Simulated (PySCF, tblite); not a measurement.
# C₇H₁₁B: geometry, infrared bands and NMR shifts

Aim: predict the infrared bands and NMR shifts of C₇H₁₁B (`B1C=C[C@@H]2CC[C@H]1C2`).

Programs: tblite 0.8.0 and PySCF 2.14.0, with density-fitted response routines of our own. Each step states its level of theory. These are calculated values for one molecule in the gas phase, unless marked as measured. Atoms count from 0, in the outputs and in this text.

## (1) Starting geometry

19 atoms, charge 0, multiplicity 1; geometry from: force field or distance geometry start.

Bonds of the start (Å): B0–C1 1.57, C1–C2 1.35, C2–C3 1.54, C3–C4 1.52, C4–C5 1.54, C5–C6 1.54, C6–C7 1.53, C6–B0 1.62, C7–C3 1.53, B0–H8 1.18, C1–H9 1.09, C2–H10 1.08, C3–H11 1.13, C4–H12 1.12, C4–H13 1.12, C5–H14 1.11, C5–H15 1.10, C6–H16 1.11, C7–H17 1.12, C7–H18 1.11.

## (2) Optimising the geometry with GFN2-xTB

What the job is given:

```
{"job": {"kind": "relax", "xc": "GFN2-xTB", "basis": "xTB"}, "charge": 0, "multiplicity": 1}
B      1.388700     1.117100    -0.363400
C      1.952400    -0.202300     0.264200
C      1.109000    -1.090900     0.839400
C     -0.410900    -0.837100     0.801500
C     -0.953500    -1.082700    -0.600200
C     -0.860100     0.278500    -1.324900
C     -0.229800     1.244200    -0.305700
C     -0.671100     0.651000     1.037200
H      2.079500     2.012000    -0.693800
H      3.023700    -0.379600     0.312600
H      1.484900    -1.975800     1.325500
H     -0.929900    -1.483100     1.563500
H     -2.021200    -1.400200    -0.542600
H     -0.372500    -1.864700    -1.152100
H     -1.878700     0.643800    -1.584300
H     -0.264900     0.206000    -2.249300
H     -0.569100     2.292600    -0.439300
H     -1.765800     0.820300     1.192500
H     -0.120500     1.060300     1.911700
```

Command:

```
$ OMP_NUM_THREADS=1 python probes_run.py task.json out
```

The driver reads the jobs from task.json and runs them one after another.

The program printed:

```text
step      E/eV     max force
  0    -593.22671    1.580
  1    -593.33153    0.467
  2    -593.35979    0.405
  3    -593.38104    0.344
  4    -593.38842    0.128
  5    -593.39088    0.122
  6    -593.39391    0.148
  7    -593.39704    0.164
  8    -593.39921    0.120
  9    -593.40056    0.098
 10    -593.40194    0.108
 11    -593.40367    0.143
 12    -593.40560    0.130
 13    -593.40741    0.109
 14    -593.40912    0.101
 15    -593.41105    0.128
 16    -593.41318    0.142
 17    -593.41481    0.108
 18    -593.41566    0.049
 19    -593.41611    0.046
 20    -593.41650    0.060
 21    -593.41694    0.064
 22    -593.41739    0.049
 23    -593.41784    0.051
 24    -593.41828    0.050
 25    -593.41876    0.063
 26    -593.41927    0.058
 27    -593.41981    0.058
 28    -593.42039    0.062
 29    -593.42101    0.058
 30    -593.42163    0.066
 31    -593.42214    0.055
 32    -593.42247    0.042
 33    -593.42265    0.032
 34    -593.42277    0.026
 35    -593.42287    0.027
 36    -593.42298    0.030
 37    -593.42305    0.026
 38    -593.42309    0.013
 39    -593.42311    0.008
```

Along the way: (not every step is listed)

```
step  energy from step 0 (eV)  largest force (eV/Å)
   0                   0.0000                1.5800
   1                  -0.1048                0.4665
   2                  -0.1331                0.4054
   3                  -0.1543                0.3442
   4                  -0.1617                0.1282
   5                  -0.1642                0.1222
   6                  -0.1672                0.1476
   7                  -0.1703                0.1644
   8                  -0.1725                0.1198
  10                  -0.1752                0.1081
  12                  -0.1789                0.1300
  14                  -0.1824                0.1014
  16                  -0.1865                0.1424
  18                  -0.1889                0.0488
  20                  -0.1898                0.0596
  22                  -0.1907                0.0489
  24                  -0.1916                0.0502
  26                  -0.1926                0.0577
  28                  -0.1937                0.0624
  30                  -0.1949                0.0657
  32                  -0.1958                0.0418
  34                  -0.1961                0.0256
  35                  -0.1962                0.0270
  36                  -0.1963                0.0301
  37                  -0.1963                0.0257
  38                  -0.1964                0.0131
  39                  -0.1964                0.0078
```

Distances of close pairs at the start and the end, largest changes first:

```
  bond  before (Å)  after (Å)  change (Å)
 C2–C3       1.541      1.496      -0.045
 B0–C6       1.625      1.584      -0.041
C3–H11       1.126      1.092      -0.033
C4–H13       1.120      1.090      -0.030
 B0–C1       1.566      1.537      -0.029
C7–H17       1.119      1.092      -0.026
C4–H12       1.115      1.090      -0.025
 C3–C4       1.523      1.547      +0.024
```

The next job starts from the end point, and lists it.

## (3) Harmonic vibrations with GFN2-xTB

What the job is given:

```
{"job": {"kind": "ir", "xc": "GFN2-xTB", "basis": "xTB"}, "charge": 0, "multiplicity": 1}
B      1.361844     1.112227    -0.358757
C      1.928534    -0.152859     0.304987
C      1.086800    -1.049461     0.838620
C     -0.394158    -0.836640     0.830243
C     -0.933535    -1.057239    -0.602428
C     -0.805636     0.304040    -1.300454
C     -0.209652     1.263371    -0.233584
C     -0.712315     0.638748     1.070127
H      2.016290     1.853575    -0.986092
H      2.988818    -0.376745     0.329687
H      1.440156    -1.984952     1.258224
H     -0.880736    -1.502277     1.546625
H     -1.977560    -1.367661    -0.552558
H     -0.374346    -1.838404    -1.117359
H     -1.785804     0.664523    -1.614182
H     -0.173038     0.249358    -2.186714
H     -0.594772     2.274854    -0.375555
H     -1.788577     0.779752     1.193675
H     -0.202118     1.035042     1.948034
```

The program printed:

```text
mode    cm-1     km/mol
  1     103.2      0.48
  2     200.4      2.21
  3     230.8      0.18
  4     356.6      1.31
  5     373.2      1.26
  6     453.2      0.18
  7     572.7      2.64
  8     680.2      0.43
  9     690.0     43.76
 10     793.3     17.54
 11     816.7     70.31
 12     835.8      4.61
 13     840.6      2.97
 14     887.5      6.13
 15     909.3      6.63
 16     941.9      5.31
 17     958.7      0.36
 18     973.2      3.68
 19     988.9      4.45
 20    1007.5      5.91
 21    1031.8      1.98
 22    1084.3      7.09
 23    1097.5      4.23
 24    1120.5     24.04
 25    1161.9      4.45
 26    1174.6      4.61
 27    1205.4      6.33
 28    1206.8     39.30
 29    1211.4      4.65
 30    1227.5     13.31
 31    1278.7      0.59
 32    1296.2      0.20
 33    1301.0      0.84
 34    1315.4      4.90
 35    1325.6      6.07
 36    1365.2      8.39
 37    1481.2      0.12
 38    1489.0      0.25
 39    1505.6      0.47
 40    1622.1     63.35
 41    2635.6    181.35
 42    2955.0     12.94
 43    2960.0     63.97
 44    2964.6     17.56
 45    2970.6     53.19
 46    2988.3    116.08
 47    2992.7     47.36
 48    2997.3     53.08
 49    3002.0     48.65
 50    3018.5     53.44
 51    3040.2    115.44
```

Which atoms move in the most intense modes:

```
cm⁻¹  km/mol                                   atoms
 817    70.3     H10 20 %, H9 19 %, C2 13 %, H8 13 %
1622    63.4                        C2 51 %, C1 43 %
2636   181.3                                 H8 92 %
2960    64.0            H11 29 %, H16 26 %, H17 19 %
2971    53.2  H16 41 %, H15 14 %, H12 12 %, H14 12 %
2988   116.1            H12 46 %, H13 16 %, H14 13 %
3018    53.4                       H10 74 %, H9 18 %
3040   115.4                       H9 74 %, H10 18 %
```

## (4) Shielding tensors: PBE0/pcSseg-1

Same as in step 3 but for these lines:

```diff
@@ -1,2 +1,2 @@
-{"job": {"kind": "ir", "xc": "GFN2-xTB", "basis": "xTB"}, "charge": 0, "multiplicity": 1}
+{"job": {"kind": "nmr", "xc": "PBE0", "basis": "pcSseg-1"}, "charge": 0, "multiplicity": 1}
 B      1.361844     1.112227    -0.358757
```

Method: GIAO PBE0/pcSseg-1 NMR shielding, non-relativistic, gas phase.

The program printed:

```text
coarse grid: 15512 points
cycle   1  E = -297.6843393357  dE =  1.118e+00  |g| = 4.427e-01  |ddm| = 3.878e+00
cycle   2  E = -297.6558413082  dE =  2.850e-02  |g| = 5.693e-01  |ddm| = 9.945e-01
cycle   3  E = -297.7394298568  dE = -8.359e-02  |g| = 6.858e-02  |ddm| = 6.234e-01
cycle   4  E = -297.7401773333  dE = -7.475e-04  |g| = 4.033e-02  |ddm| = 8.622e-02
cycle   5  E = -297.7405809655  dE = -4.036e-04  |g| = 1.006e-02  |ddm| = 4.403e-02
cycle   6  E = -297.7406049212  dE = -2.396e-05  |g| = 2.982e-03  |ddm| = 1.176e-02
cycle   7  E = -297.7406071863  dE = -2.265e-06  |g| = 2.914e-04  |ddm| = 2.991e-03
final grid: 148760 points
cycle   8  E = -297.7876468168  dE = -6.082e-05  |g| = 9.097e-03  |ddm| = 4.735e-02
cycle   9  E = -297.7876315225  dE =  1.529e-05  |g| = 1.218e-02  |ddm| = 2.086e-02
cycle  10  E = -297.7876687191  dE = -3.720e-05  |g| = 8.144e-04  |ddm| = 1.218e-02
cycle  11  E = -297.7876688376  dE = -1.185e-07  |g| = 4.650e-04  |ddm| = 1.173e-03
cycle  12  E = -297.7876688929  dE = -5.528e-08  |g| = 9.933e-05  |ddm| = 4.614e-04
cycle  13  E = -297.7876688949  dE = -2.062e-09  |g| = 3.954e-05  |ddm| = 1.173e-04
cycle  14  E = -297.7876688954  dE = -4.031e-10  |g| = 3.530e-06  |ddm| = 4.251e-05
converged SCF energy = -297.7876688954

GIAO shielding tensors (ppm)
atom      isotropic    diamagn.    paramagn.     s11        s22        s33       span
  0 B       35.178     190.386    -155.208    -25.917      3.842    127.609    153.526
  1 C       49.785     254.329    -204.544    -73.504     39.390    183.467    256.971
  2 C        4.633     253.354    -248.721   -130.664    -10.591    155.154    285.818
  3 C      142.688     248.536    -105.848    127.693    142.415    157.956     30.262
  4 C      158.106     247.312     -89.205    135.620    158.927    179.773     44.153
  5 C      171.348     247.113     -75.764    139.747    185.589    188.708     48.961
  6 C      151.438     248.150     -96.711    128.965    149.180    176.170     47.204
  7 C      142.473     246.816    -104.342    128.566    143.250    155.604     27.039
  8 H       24.856      29.795      -4.940     21.009     26.315     27.243      6.233
  9 H       24.979      29.797      -4.818     22.792     24.758     27.387      4.595
 10 H       23.514      30.710      -7.197     20.483     22.976     27.081      6.598
 11 H       28.906      32.074      -3.167     24.979     26.083     35.657     10.678
 12 H       29.715      30.540      -0.825     24.224     27.898     37.023     12.799
 13 H       30.455      30.221       0.234     25.527     27.893     37.944     12.416
 14 H       29.703      29.988      -0.285     23.832     27.834     37.441     13.609
 15 H       30.724      29.822       0.902     25.442     27.818     38.914     13.472
 16 H       29.285      31.143      -1.858     25.021     26.285     36.547     11.526
 17 H       30.401      31.438      -1.037     25.828     27.212     38.162     12.334
 18 H       30.078      30.770      -0.692     26.362     27.192     36.680     10.318
```

Wall time 74 s (1 thread of Arm Neoverse N1, shared host); peak memory 0.87 GiB.

Shifts follow as δ = σ(reference) − σ, with reference shieldings (ppm) from runs at the same level and on the same kind of geometry: ¹H TMS 31.72, ¹³C TMS 186.9, ¹¹B BF3·OEt2 100.1. The references are single molecules in the gas phase.

```
atoms                                              environment  σ (ppm)  δ (ppm)  δ scaled to CDCl3
   C2                                                alkene CH      4.6    182.3              176.0
   C1                                                alkene CH     49.8    137.1              131.9
   C7                                        sp3 CH2 in a ring    142.5     44.5               41.5
   C3                                           allylic sp3 CH    142.7     44.2               41.3
   C6                                       sp3 CH bonded to B    151.4     35.5               32.7
   C4                                        sp3 CH2 in a ring    158.1     28.8               26.2
   C5                                        sp3 CH2 in a ring    171.3     15.6               13.3
  H10                                 hydrogen on an alkene CH    23.51     8.20               7.84
   H8  hydrogen on a boron bonded to 2 C, in a 6-membered ring    24.86     6.86                  –
   H9                                 hydrogen on an alkene CH    24.98     6.74               6.46
  H11                            hydrogen on an allylic sp3 CH    28.91     2.81               2.76
  H16                        hydrogen on an sp3 CH bonded to B    29.28     2.43               2.40
  H14                         hydrogen on an sp3 CH2 in a ring    29.70     2.01               2.00
  H12                         hydrogen on an sp3 CH2 in a ring    29.71     2.00               1.99
  H18                         hydrogen on an sp3 CH2 in a ring    30.08     1.64               1.65
  H17                         hydrogen on an sp3 CH2 in a ring    30.40     1.32               1.35
  H13                         hydrogen on an sp3 CH2 in a ring    30.45     1.26               1.30
  H15                         hydrogen on an sp3 CH2 in a ring    30.72     0.99               1.04
   B0             boron bonded to 2 C, H, in a 6-membered ring     35.2     64.9                  –
```

The scaled column applies a straight-line fit of computed shieldings to shifts measured in CDCl3 (root-mean-square error 0.16 ppm for H, 1.9 ppm for C).

Charges from the same density, by scheme (e):

```
atoms  Mulliken    IAO  Hirshfeld  ESP fit
   B0      0.39   0.12       0.14     0.23
   C1     -0.32  -0.30      -0.13    -0.22
   C2     -0.03  -0.06       0.01    -0.17
   C3     -0.33  -0.12      -0.03     0.16
   C4     -0.14  -0.26      -0.07    -0.15
   C5     -0.19  -0.25      -0.06    -0.21
   C6     -0.45  -0.25      -0.10     0.03
   C7     -0.08  -0.25      -0.07    -0.19
```

Mayer bond orders: B0–C1 1.04, C1–C2 1.80, C2–C3 1.01, C3–C4 0.98, C4–C5 1.02, C5–C6 0.98, C6–C7 1.00, C6–B0 0.93, C7–C3 0.99.

Ring of atoms B0, C1, C2, C3, C6, C7: NICS(0) -0.7, NICS(1) -4.3, NICS(1)zz -1.3 ppm (means of both faces).

Ring of atoms C3, C4, C5, C6, C7: NICS(0) -6.1, NICS(1) -3.4, NICS(1)zz -7.8 ppm (means of both faces).

Orbitals, density, ELF and potential are computed afterwards from the orbital file.

Frontier orbitals at PBE0/pcSseg-1, with the share of their density that lies nearest to each atom:

```
orbital  energy (eV)                   lies on
   HOMO        -7.66  C1 38 %; C2 24 %; B0 7 %
   LUMO        -1.51  B0 33 %; C2 25 %; C1 9 %
```

ELF in a plane through or near 7 of the atoms.

Ten even steps from ' ' (0.00) to '@' (1.00):
```
                                                        
                                                        
                                                        
                                                        
              **@@@@++                                  
            ==@@@@@@@@..          ..++**--              
            --@@@@@@@@==....::::--%%@@@@@@++            
              ::##%%**++++==**##++@@@@@@@@++            
          ....  --**==++++==##++..##@@@@**..            
        ##@@@@%%++**%%**..  ::**####::                  
      ::@@@@@@@@--..**++..  ..++====##%%@@##..          
        ##@@@@##**##@@**::::==##::--@@@@@@@@++          
          --::..--++++  ::==--++++++@@@@@@@@--          
                ++##@@##==::........::++**--            
              ++@@@@@@@@%%..                            
              ##@@@@@@@@%%..                            
              ::%%@@@@@@**                              
                    ::..                                
                                                        
                                                        
```
The map spans 11.1 Å across and 10.2 Å up, centred on the molecule. Atoms in the plane (x, y in Å): C4 (1.0, 0.8), C5 (1.2, -0.7), H8 (-1.4, -2.5), H9 (-3.0, -0.2), H10 (-1.9, 1.9), H12 (1.9, 1.4), H14 (2.2, -0.9).

On the surface of density 0.002 e/bohr³ the electrostatic potential runs from -0.52 V near C1 to 0.75 V near H10.

## (5) Results

| quantity | value |
| --- | --- |
| strongest single infrared mode (GFN2-xTB) | 2636 cm⁻¹, 181 km/mol |
| zero-point energy (GFN2-xTB) | 102.4 kcal/mol |
| ¹³C shifts against TMS (PBE0/pcSseg-1) | 182.3, 137.1, 44.5, 44.2, 35.5, 28.8, 15.6 ppm |
| ¹H shifts against TMS (PBE0/pcSseg-1) | 8.20, 6.86, 6.74, 2.81, 2.43, 2.01, 2.00, 1.64, 1.32, 1.26, 0.99 ppm |
| ¹¹B shifts against BF3·OEt2 (PBE0/pcSseg-1) | 64.9 ppm |
| surface potential, least and greatest | -0.52 V and 0.75 V |

In words: Over 39 steps the energy fell by 0.196 eV; of the close pairs, C2–C3 changed most, 1.541 to 1.496 Å. All 51 modes are real, so the xTB geometry is a minimum. The strongest single mode, at 2636 cm⁻¹, moves mainly H8. Unscaled tight-binding wavenumbers are off by several per cent, some by more. Its intensities can rank the bands wrongly. At PBE0/pcSseg-1: The widest tensor belongs to C2: span 286 ppm, with a paramagnetic part of -249 ppm. At PBE0/pcSseg-1, counted by nearest atom on the grid, the HOMO lies on C1 38 %; C2 24 %, the LUMO on B0 33 %; C2 25 %.
